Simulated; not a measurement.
# IrRu: the cost of one run

Computed with an electronic-structure code (DFT PBE, scalar-relativistic, plane waves, PAW, unless a step's input says otherwise).


### Step 1. The structure to begin with

It takes space group Fm-3m (No. 225, cubic). Conventional cell: a = 4.826 Å, b = 4.826 Å, c = 4.826 Å, α = 90.00°, β = 90.00°, γ = 90.00°. Around Ru (site symmetry m-3m) lie 6 Ir at 2.41 Å. Ir (site symmetry m-3m) has 6 Ru at 2.41 Å as nearest neighbours.

Structure file:

```xyz
2
Lattice="0.0000 2.4128 2.4128 2.4128 0.0000 2.4128 2.4128 2.4128 0.0000" Properties=species:S:1:pos:R:3 pbc="T T T"
Ru    2.4128    2.4128    2.4128
Ir    0.0000    0.0000    0.0000
```

(A quick probe on a coarse mesh, which set the mesh and smearing, is not shown.)

### Step 3. Coarse relaxation

Contents of input.yaml:

```yaml
crystal:
  lattice:
    - [0.0, 2.4127712714, 2.4127712714]
    - [2.4127712714, 0.0, 2.4127712714]
    - [2.4127712714, 2.4127712714, 0.0]
  atoms:
    - { symbol: Ru, position: [0.5, 0.5, 0.5] }
    - { symbol: Ir, position: [0.0, 0.0, 0.0] }
basis:
  ecutwfc: 420
kpoints:
  mp_grid: { grid: [6, 6, 6] }
hamiltonian:
  xc: pbe
scf:
  occupations: { method: gaussian, width: 0.1 }
  lower_state_search: "off"
output:
  forces: true
  stress: true
  eigenvalues: true
relax:
  adjacent_minimum: "off"
  f_tol: 0.04
  max_steps: 70
  cell: { stress_tol: 0.4 }
```

On the command line:

```sh
$ dft run input.yaml --threads 1 --pin off --max-ram 2560MiB --backend cpu --events-out ev --progress --plain --runs-dir out
```

Q: Estimate wall time and peak memory on 1 thread of Intel Xeon 6975P-C (Granite Rapids), shared host.

About 2.3 s, with a peak of 0.33 GiB.
